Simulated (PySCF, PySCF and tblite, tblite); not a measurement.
# PhCH2CH2F (C8H9F): conformers and averaged spectra

Aim: find the conformers of PhCH2CH2F (C8H9F) (`FCCc1ccccc1`), weigh them, and average their properties.

Programs: PySCF 2.14.0 with density-fitted response routines of our own, and tblite 0.8.0. All values are computed, except where a source is named. Atoms count from 0 throughout.

### Step 1. The molecule as given

18 atoms, charge 0, multiplicity 1; geometry from: MMFF94s geometry.

Bonds of the start (Å): C1–C2 1.53, C1–H10 1.10, C1–H9 1.09, C2–C3 1.50, C2–H11 1.10, C2–H12 1.09, C3–C4 1.39, C3–C8 1.42, C4–C5 1.39, C4–H13 1.09, C5–C6 1.39, C5–H14 1.09, C6–C7 1.39, C6–H15 1.09, C7–C8 1.40, C7–H16 1.08, C8–H17 1.09, F0–C1 1.35.

### Step 2. GFN2-xTB relaxation, conformer 1

Job settings and geometry (Å):

```
{"job": {"xc": "GFN2-xTB", "basis": "xTB", "kind": "relax"}, "charge": 0, "multiplicity": 1}
F     -3.765800     0.025300    -0.044700
C     -2.491400     0.320500     0.280900
C     -1.549800    -0.515700    -0.579300
C     -0.108900    -0.243800    -0.282600
C      0.586700     0.765000    -0.932300
C      1.921100     1.021600    -0.639600
C      2.579600     0.269500     0.331100
C      1.900700    -0.740800     1.009600
C      0.561200    -1.006200     0.705500
H     -2.337300     1.388500     0.148000
H     -2.359400     0.085900     1.351500
H     -1.789700    -1.581000    -0.453500
H     -1.768300    -0.301100    -1.630000
H      0.097200     1.365600    -1.703400
H      2.456800     1.820000    -1.158200
H      3.618700     0.466600     0.581400
H      2.404800    -1.332000     1.766400
H      0.035200    -1.801700     1.237500
```

On the command line:

```
OMP_NUM_THREADS=1 python ens_run.py task.json out
```

One launch serves the whole session.

Standard output:

```text
step      E/eV     max force
  0    -719.35432    1.217
  1    -719.39702    0.471
  2    -719.40931    0.220
  3    -719.41791    0.185
  4    -719.42026    0.097
  5    -719.42171    0.068
  6    -719.42246    0.068
  7    -719.42302    0.056
  8    -719.42341    0.047
  9    -719.42369    0.044
 10    -719.42388    0.040
 11    -719.42405    0.036
 12    -719.42405    0.036
 13    -719.42414    0.026
 14    -719.42430    0.026
 15    -719.42436    0.027
 16    -719.42451    0.027
 17    -719.42461    0.025
 18    -719.42473    0.028
 19    -719.42485    0.030
 20    -719.42499    0.026
 21    -719.42512    0.029
 22    -719.42525    0.033
 23    -719.42538    0.025
 24    -719.42547    0.018
 25    -719.42553    0.012
 26    -719.42556    0.014
 27    -719.42560    0.015
 28    -719.42565    0.020
 29    -719.42572    0.021
 30    -719.42578    0.020
 31    -719.42583    0.021
 32    -719.42587    0.018
 33    -719.42592    0.014
 34    -719.42597    0.014
 35    -719.42600    0.013
 36    -719.42604    0.013
 37    -719.42607    0.015
 38    -719.42612    0.018
 39    -719.42618    0.020
 40    -719.42622    0.014
 41    -719.42625    0.012
 42    -719.42627    0.009
 43    -719.42628    0.007
 44    -719.42628    0.006
 45    -719.42629    0.006
 46    -719.42629    0.005
 47    -719.42630    0.003
```

The energy fell by 0.072 eV, and the atoms moved 0.04 Å (root mean square).

**GFN2-xTB relaxation, conformer 2**

Job settings and geometry (Å):

```
{"job": {"xc": "GFN2-xTB", "basis": "xTB", "kind": "relax"}, "charge": 0, "multiplicity": 1}
F      2.651000     1.287800     0.533800
C      2.469400    -0.051200     0.638800
C      1.602300    -0.563500    -0.482700
C      0.135500    -0.202600    -0.303100
C     -0.808800    -1.211400    -0.014000
C     -2.158500    -0.883700     0.153500
C     -2.568300     0.446800     0.058800
C     -1.633400     1.450100    -0.204900
C     -0.289100     1.117500    -0.386500
H      3.464100    -0.509700     0.592600
H      2.046000    -0.268500     1.632800
H      1.928000    -0.142000    -1.438500
H      1.694100    -1.647300    -0.552200
H     -0.500100    -2.252000     0.051700
H     -2.881800    -1.656000     0.369200
H     -3.619200     0.698500     0.213500
H     -1.959700     2.484400    -0.278200
H      0.419900     1.909000    -0.596300
```

Standard output:

```text
step      E/eV     max force
  0    -719.33751    1.110
  1    -719.37787    0.410
  2    -719.39164    0.248
  3    -719.39786    0.155
  4    -719.39942    0.095
  5    -719.40034    0.065
  6    -719.40087    0.051
  7    -719.40122    0.046
  8    -719.40147    0.036
  9    -719.40147    0.036
 10    -719.40156    0.023
 11    -719.40170    0.029
 12    -719.40175    0.028
 13    -719.40187    0.027
 14    -719.40197    0.023
 15    -719.40205    0.019
 16    -719.40213    0.024
 17    -719.40223    0.027
 18    -719.40234    0.025
 19    -719.40243    0.025
 20    -719.40252    0.026
 21    -719.40263    0.026
 22    -719.40277    0.025
 23    -719.40290    0.031
 24    -719.40301    0.027
 25    -719.40310    0.024
 26    -719.40318    0.022
 27    -719.40325    0.018
 28    -719.40330    0.017
 29    -719.40336    0.025
 30    -719.40345    0.031
 31    -719.40359    0.032
 32    -719.40374    0.033
 33    -719.40386    0.030
 34    -719.40395    0.029
 35    -719.40406    0.037
 36    -719.40425    0.043
 37    -719.40446    0.038
 38    -719.40462    0.029
 39    -719.40471    0.027
 40    -719.40479    0.024
 41    -719.40488    0.021
 42    -719.40495    0.021
 43    -719.40499    0.018
 44    -719.40503    0.014
 45    -719.40509    0.020
 46    -719.40517    0.030
 47    -719.40529    0.037
 48    -719.40542    0.035
 49    -719.40558    0.033
 50    -719.40579    0.035
 51    -719.40601    0.034
 52    -719.40624    0.044
 53    -719.40646    0.043
 54    -719.40672    0.044
 55    -719.40704    0.055
 56    -719.40742    0.054
 57    -719.40779    0.045
 58    -719.40812    0.041
 59    -719.40839    0.038
 60    -719.40861    0.041
 61    -719.40867    0.073
 62    -719.40897    0.039
 63    -719.40916    0.034
 64    -719.40959    0.036
 65    -719.40982    0.044
 66    -719.41009    0.042
 67    -719.41032    0.041
 68    -719.41059    0.036
 69    -719.41082    0.028
 70    -719.41066    0.090
 71    -719.41102    0.024
 72    -719.41106    0.018
 73    -719.41113    0.011
 74    -719.41114    0.009
 75    -719.41117    0.007
 76    -719.41117    0.005
 77    -719.41118    0.005
 78    -719.41118    0.004
```

The energy fell by 0.074 eV, and the atoms moved 0.25 Å (root mean square).

### Step 3. DFT optimisation, start 1: PBE0-D3(BJ)/def2-SVP

Job settings and geometry (Å):

```
{"job": {"kind": "geom", "xc": "PBE0", "basis": "def2-SVP", "d3": "d3bj", "grid": 1, "maxiter": 40}, "charge": 0, "multiplicity": 1}
F     -3.767045     0.075441     0.008292
C     -2.443455     0.313907     0.290464
C     -1.546845    -0.536045    -0.606800
C     -0.103522    -0.264934    -0.288023
C      0.584382     0.751130    -0.938743
C      1.903975     1.022562    -0.623459
C      2.551643     0.281596     0.350081
C      1.873629    -0.731793     1.005537
C      0.554049    -1.001642     0.688681
H     -2.271757     1.383107     0.128193
H     -2.295326     0.070505     1.347689
H     -1.784867    -1.588855    -0.443027
H     -1.762103    -0.291544    -1.648752
H      0.084159     1.329298    -1.702597
H      2.428195     1.813478    -1.139380
H      3.582110     0.491271     0.595334
H      2.374057    -1.314536     1.764908
H      0.029960    -1.796629     1.199947
```

Standard output:

```text
step      E/eV     max force
  0    -11139.22008   0.7860
  1    -11139.26971   0.1486
  2    -11139.27053   0.0188
```

Wall time 44 s (1 thread of Arm Neoverse V1, shared host); peak memory 0.69 GiB.

Relaxing gained 0.050 eV and moved the atoms by 0.02 Å on average (rms).

### Step 4. DFT optimisation, start 2: PBE0-D3(BJ)/def2-SVP

Job settings and geometry (Å):

```
{"job": {"kind": "geom", "xc": "PBE0", "basis": "def2-SVP", "d3": "d3bj", "grid": 1, "maxiter": 40}, "charge": 0, "multiplicity": 1}
F      2.463669     1.130186     0.962606
C      2.399565    -0.216256     0.700188
C      1.596465    -0.477260    -0.573531
C      0.141150    -0.156015    -0.367496
C     -0.740546    -1.135202     0.071687
C     -2.071001    -0.832121     0.299880
C     -2.533977     0.456348     0.094744
C     -1.660366     1.439256    -0.337647
C     -0.330450     1.134480    -0.567415
H      3.434113    -0.561544     0.597359
H      1.929977    -0.684060     1.571769
H      2.010018     0.138826    -1.374084
H      1.720905    -1.528424    -0.837960
H     -0.383159    -2.143168     0.232095
H     -2.747355    -1.603270     0.639002
H     -3.572859     0.692904     0.271457
H     -2.015663     2.446864    -0.496395
H      0.350754     1.904775    -0.897918
```

Standard output:

```text
step      E/eV     max force
  0    -11139.21657   0.9386
  1    -11139.27477   0.1921
  2    -11139.27924   0.1877
  3    -11139.28113   0.0665
  4    -11139.28155   0.1615
  5    -11139.28322   0.0459
  6    -11139.28362   0.0416
  7    -11139.28401   0.0383
  8    -11139.28417   0.0293
  9    -11139.28421   0.0104
```

Wall time 2.4 min (1 thread of Arm Neoverse V1, shared host); peak memory 0.69 GiB.

Relaxing gained 0.068 eV and moved the atoms by 0.21 Å on average (rms).

### Step 5. Shieldings, conformer 1: WP04/pcSseg-1 in chloroform

Job settings and geometry (Å):

```
{"job": {"xc": "WP04", "basis": "pcSseg-1", "solvent": "chloroform", "kind": "nmr", "pop": true}, "charge": 0, "multiplicity": 1}
F     -3.783270     0.063146    -0.007739
C     -2.466438     0.311614     0.285999
C     -1.561318    -0.527904    -0.597421
C     -0.111006    -0.271270    -0.293864
C      0.586295     0.752949    -0.945205
C      1.914006     1.030385    -0.625919
C      2.567267     0.286504     0.355577
C      1.884574    -0.736050     1.012507
C      0.556878    -1.009922     0.689964
H     -2.264885     1.386151     0.134347
H     -2.289662     0.079564     1.350664
H     -1.808201    -1.589948    -0.442446
H     -1.784803    -0.293124    -1.649996
H      0.080981     1.337318    -1.719820
H      2.442969     1.830458    -1.149706
H      3.609164     0.500813     0.605463
H      2.390288    -1.327546     1.779752
H      0.028401    -1.816821     1.206188
```

Standard output:

```text
coarse grid: 15360 points
cycle   1  E = -419.3302022247  dE =  1.073e+00  |g| = 8.678e-01  |ddm| = 4.137e+00
cycle   2  E = -419.2485689979  dE =  8.163e-02  |g| = 1.149e+00  |ddm| = 1.700e+00
cycle   3  E = -419.4723653651  dE = -2.238e-01  |g| = 1.394e-01  |ddm| = 9.668e-01
cycle   4  E = -419.4758752803  dE = -3.510e-03  |g| = 3.967e-02  |ddm| = 1.314e-01
cycle   5  E = -419.4761994111  dE = -3.241e-04  |g| = 1.560e-02  |ddm| = 5.044e-02
cycle   6  E = -419.4762566097  dE = -5.720e-05  |g| = 6.322e-03  |ddm| = 1.851e-02
cycle   7  E = -419.4762672636  dE = -1.065e-05  |g| = 6.312e-04  |ddm| = 5.425e-03
cycle   8  E = -419.4762673295  dE = -6.592e-08  |g| = 3.330e-04  |ddm| = 6.807e-04
final grid: 149616 points
cycle   9  E = -419.5677771863  dE = -7.126e-05  |g| = 9.743e-03  |ddm| = 6.910e-02
cycle  10  E = -419.5677634011  dE =  1.379e-05  |g| = 1.321e-02  |ddm| = 1.924e-02
cycle  11  E = -419.5677994067  dE = -3.601e-05  |g| = 1.737e-03  |ddm| = 1.029e-02
cycle  12  E = -419.5677999294  dE = -5.227e-07  |g| = 3.109e-04  |ddm| = 1.504e-03
cycle  13  E = -419.5677999408  dE = -1.143e-08  |g| = 2.028e-04  |ddm| = 3.925e-04
cycle  14  E = -419.5677999519  dE = -1.109e-08  |g| = 3.241e-05  |ddm| = 2.044e-04
cycle  15  E = -419.5677999522  dE = -2.606e-10  |g| = 7.609e-06  |ddm| = 3.429e-05
converged SCF energy = -419.5677999522

GIAO shielding tensors (ppm)
atom      isotropic    diamagn.    paramagn.     s11        s22        s33       span
  0 F      403.116     470.492     -67.376    381.356    385.767    442.226     60.870
  1 C       83.740     249.318    -165.578     46.024     59.314    145.882     99.858
  2 C      132.400     248.025    -115.624    115.703    124.986    156.512     40.809
  3 C       30.776     262.596    -231.819    -72.457      4.202    160.584    233.042
  4 C       37.040     253.544    -216.505    -70.818     29.317    152.621    223.439
  5 C       38.649     254.725    -216.076    -72.442     25.944    162.446    234.888
  6 C       40.074     254.363    -214.289    -69.960     25.628    164.555    234.516
  7 C       38.653     254.728    -216.075    -72.439     25.954    162.444    234.883
  8 C       37.046     253.533    -216.487    -70.794     29.341    152.591    223.385
  9 H       27.292      30.749      -3.457     23.152     28.452     30.273      7.121
 10 H       27.290      30.739      -3.450     23.155     28.454     30.260      7.105
 11 H       28.635      30.431      -1.797     25.011     28.524     32.368      7.357
 12 H       28.633      30.426      -1.793     25.016     28.517     32.364      7.348
 13 H       24.362      33.875      -9.512     20.687     23.305     29.095      8.408
 14 H       24.299      30.209      -5.910     20.967     24.617     27.314      6.347
 15 H       24.360      29.196      -4.836     21.135     24.912     27.033      5.899
 16 H       24.300      30.207      -5.907     20.967     24.618     27.314      6.347
 17 H       24.363      33.871      -9.508     20.689     23.311     29.089      8.400
```

Run time: 33 s. Hardware: 1 thread of Arm Neoverse V1, shared host; peak memory 1 GiB.

Key values: HOMO -8.28 eV, LUMO -2.38 eV; dipole 2.08 D.

### Step 6. Single-point energy, conformer 1: PBE0/def2-SVPD in chloroform

The job, as its differences from that of step 5:

```diff
@@ -1,2 +1,2 @@
-{"job": {"xc": "WP04", "basis": "pcSseg-1", "solvent": "chloroform", "kind": "nmr", "pop": true}, "charge": 0, "multiplicity": 1}
+{"job": {"xc": "PBE0", "basis": "def2-SVPD", "solvent": "chloroform", "kind": "sp"}, "charge": 0, "multiplicity": 1}
 F     -3.783270     0.063146    -0.007739
```

Standard output:

```text
coarse grid: 15360 points
cycle   1  E = -409.2624165263  dE =  1.188e+00  |g| = 4.680e-01  |ddm| = 1.559e+01
cycle   2  E = -409.2483069041  dE =  1.411e-02  |g| = 5.789e-01  |ddm| = 3.377e+00
cycle   3  E = -409.3101857732  dE = -6.188e-02  |g| = 6.931e-02  |ddm| = 1.159e+00
cycle   4  E = -409.3109411431  dE = -7.554e-04  |g| = 2.987e-02  |ddm| = 2.310e-01
cycle   5  E = -409.3111505596  dE = -2.094e-04  |g| = 6.969e-03  |ddm| = 1.120e-01
cycle   6  E = -409.3111607533  dE = -1.019e-05  |g| = 3.377e-03  |ddm| = 2.974e-02
cycle   7  E = -409.3111637630  dE = -3.010e-06  |g| = 2.749e-04  |ddm| = 9.952e-03
final grid: 149616 points
cycle   8  E = -409.3726798518  dE = -4.734e-05  |g| = 8.141e-03  |ddm| = 3.260e-01
cycle   9  E = -409.3726752923  dE =  4.560e-06  |g| = 9.750e-03  |ddm| = 7.433e-02
cycle  10  E = -409.3726963172  dE = -2.102e-05  |g| = 1.241e-03  |ddm| = 2.568e-02
cycle  11  E = -409.3726965956  dE = -2.784e-07  |g| = 2.033e-04  |ddm| = 2.845e-03
cycle  12  E = -409.3726966029  dE = -7.307e-09  |g| = 7.660e-05  |ddm| = 1.012e-03
cycle  13  E = -409.3726966042  dE = -1.291e-09  |g| = 3.611e-05  |ddm| = 3.123e-04
cycle  14  E = -409.3726966046  dE = -3.680e-10  |g| = 3.350e-06  |ddm| = 1.361e-04
converged SCF energy = -409.3726966046
```

Run time: 24 s. Hardware: 1 thread of Arm Neoverse V1, shared host; peak memory 1 GiB.

In short: HOMO -7.20 eV, LUMO -0.35 eV; dipole 2.00 D.

### Step 7. Shieldings, conformer 2: WP04/pcSseg-1 in chloroform

Job settings and geometry (Å):

```
{"job": {"xc": "WP04", "basis": "pcSseg-1", "solvent": "chloroform", "kind": "nmr", "pop": false}, "charge": 0, "multiplicity": 1}
F      2.512811     1.304445     0.668226
C      2.474019    -0.069364     0.640458
C      1.585589    -0.560275    -0.485835
C      0.132846    -0.208947    -0.311858
C     -0.813136    -1.193235    -0.006971
C     -2.154951    -0.864735     0.181978
C     -2.570956     0.460129     0.071112
C     -1.636741     1.451029    -0.230346
C     -0.297682     1.119893    -0.420742
H      3.505305    -0.438675     0.504628
H      2.098987    -0.424185     1.615662
H      1.970552    -0.144126    -1.431754
H      1.701604    -1.653884    -0.552001
H     -0.494233    -2.236101     0.079729
H     -2.878752    -1.649523     0.415359
H     -3.621851     0.721015     0.217277
H     -1.954191     2.492909    -0.319373
H      0.432019     1.899947    -0.647207
```

Standard output:

```text
coarse grid: 15360 points
cycle   1  E = -419.3292712408  dE =  1.075e+00  |g| = 8.742e-01  |ddm| = 4.147e+00
cycle   2  E = -419.2373019195  dE =  9.197e-02  |g| = 1.178e+00  |ddm| = 1.675e+00
cycle   3  E = -419.4746404154  dE = -2.373e-01  |g| = 1.403e-01  |ddm| = 9.505e-01
cycle   4  E = -419.4781442458  dE = -3.504e-03  |g| = 3.798e-02  |ddm| = 1.223e-01
cycle   5  E = -419.4784633858  dE = -3.191e-04  |g| = 7.977e-03  |ddm| = 4.273e-02
cycle   6  E = -419.4784682214  dE = -4.836e-06  |g| = 6.435e-03  |ddm| = 1.238e-02
cycle   7  E = -419.4784797393  dE = -1.152e-05  |g| = 5.010e-04  |ddm| = 5.755e-03
cycle   8  E = -419.4784797776  dE = -3.830e-08  |g| = 2.987e-04  |ddm| = 6.073e-04
final grid: 149616 points
cycle   9  E = -419.5669319668  dE = -6.650e-05  |g| = 1.003e-02  |ddm| = 6.343e-02
cycle  10  E = -419.5669181695  dE =  1.380e-05  |g| = 1.351e-02  |ddm| = 2.026e-02
cycle  11  E = -419.5669550653  dE = -3.690e-05  |g| = 1.688e-03  |ddm| = 1.066e-02
cycle  12  E = -419.5669555919  dE = -5.265e-07  |g| = 2.953e-04  |ddm| = 1.475e-03
cycle  13  E = -419.5669556029  dE = -1.106e-08  |g| = 1.955e-04  |ddm| = 3.858e-04
cycle  14  E = -419.5669556131  dE = -1.016e-08  |g| = 3.734e-05  |ddm| = 2.037e-04
cycle  15  E = -419.5669556134  dE = -3.469e-10  |g| = 6.124e-06  |ddm| = 3.836e-05
converged SCF energy = -419.5669556134

GIAO shielding tensors (ppm)
atom      isotropic    diamagn.    paramagn.     s11        s22        s33       span
  0 F      413.520     479.500     -65.980    382.209    415.571    442.780     60.571
  1 C       84.423     242.121    -157.698     48.054     68.722    136.495     88.441
  2 C      132.575     248.786    -116.211    118.560    133.716    145.448     26.889
  3 C       26.791     261.348    -234.557    -73.659     -6.293    160.326    233.984
  4 C       38.380     253.261    -214.881    -66.861     33.372    148.629    215.490
  5 C       39.064     254.621    -215.557    -71.850     26.936    162.108    233.958
  6 C       40.520     254.297    -213.777    -69.757     27.059    164.257    234.015
  7 C       39.347     254.855    -215.508    -71.828     27.119    162.749    234.577
  8 C       36.180     253.174    -216.994    -72.372     24.706    156.208    228.580
  9 H       26.847      25.701       1.146     22.196     27.250     31.096      8.900
 10 H       27.285      29.585      -2.300     22.715     27.892     31.249      8.534
 11 H       28.394      29.761      -1.367     25.679     26.726     32.776      7.097
 12 H       29.180      31.056      -1.875     24.263     29.257     34.020      9.757
 13 H       24.469      33.686      -9.217     20.863     23.657     28.888      8.025
 14 H       24.330      29.987      -5.657     21.038     24.720     27.232      6.195
 15 H       24.370      29.215      -4.845     21.162     24.908     27.041      5.879
 16 H       24.337      30.432      -6.095     20.997     24.572     27.442      6.445
 17 H       24.172      33.988      -9.817     20.228     22.722     29.565      9.338
```

Run time: 34 s. Hardware: 1 thread of Arm Neoverse V1, shared host; peak memory 1.1 GiB.

This run: HOMO -8.18 eV, LUMO -2.29 eV; dipole 2.17 D.

### Step 8. Single-point energy, conformer 2: PBE0/def2-SVPD in chloroform

The job, as its differences from that of step 7:

```diff
@@ -1,2 +1,2 @@
-{"job": {"xc": "WP04", "basis": "pcSseg-1", "solvent": "chloroform", "kind": "nmr", "pop": false}, "charge": 0, "multiplicity": 1}
+{"job": {"xc": "PBE0", "basis": "def2-SVPD", "solvent": "chloroform", "kind": "sp"}, "charge": 0, "multiplicity": 1}
 F      2.512811     1.304445     0.668226
```

Standard output:

```text
coarse grid: 15360 points
cycle   1  E = -409.2623467378  dE =  1.189e+00  |g| = 4.737e-01  |ddm| = 1.626e+01
cycle   2  E = -409.2467111824  dE =  1.564e-02  |g| = 5.913e-01  |ddm| = 3.319e+00
cycle   3  E = -409.3117907413  dE = -6.508e-02  |g| = 6.798e-02  |ddm| = 1.146e+00
cycle   4  E = -409.3125153769  dE = -7.246e-04  |g| = 2.794e-02  |ddm| = 2.484e-01
cycle   5  E = -409.3126954693  dE = -1.801e-04  |g| = 4.377e-03  |ddm| = 1.103e-01
cycle   6  E = -409.3126983082  dE = -2.839e-06  |g| = 2.631e-03  |ddm| = 2.216e-02
final grid: 149616 points
cycle   7  E = -409.3717419555  dE = -3.535e-05  |g| = 9.070e-03  |ddm| = 3.137e-01
cycle   8  E = -409.3717248289  dE =  1.713e-05  |g| = 1.233e-02  |ddm| = 6.792e-02
cycle   9  E = -409.3717636337  dE = -3.880e-05  |g| = 1.741e-03  |ddm| = 3.533e-02
cycle  10  E = -409.3717644435  dE = -8.099e-07  |g| = 2.263e-04  |ddm| = 5.826e-03
cycle  11  E = -409.3717644546  dE = -1.111e-08  |g| = 1.018e-04  |ddm| = 1.135e-03
cycle  12  E = -409.3717644565  dE = -1.884e-09  |g| = 2.722e-05  |ddm| = 2.375e-04
cycle  13  E = -409.3717644567  dE = -1.501e-10  |g| = 4.319e-06  |ddm| = 1.113e-04
converged SCF energy = -409.3717644567
```

Run time: 24 s. Hardware: 1 thread of Arm Neoverse V1, shared host; peak memory 1 GiB.

This run: HOMO -7.11 eV, LUMO -0.30 eV; dipole 2.08 D.

(Continued in part 2 of 3.)
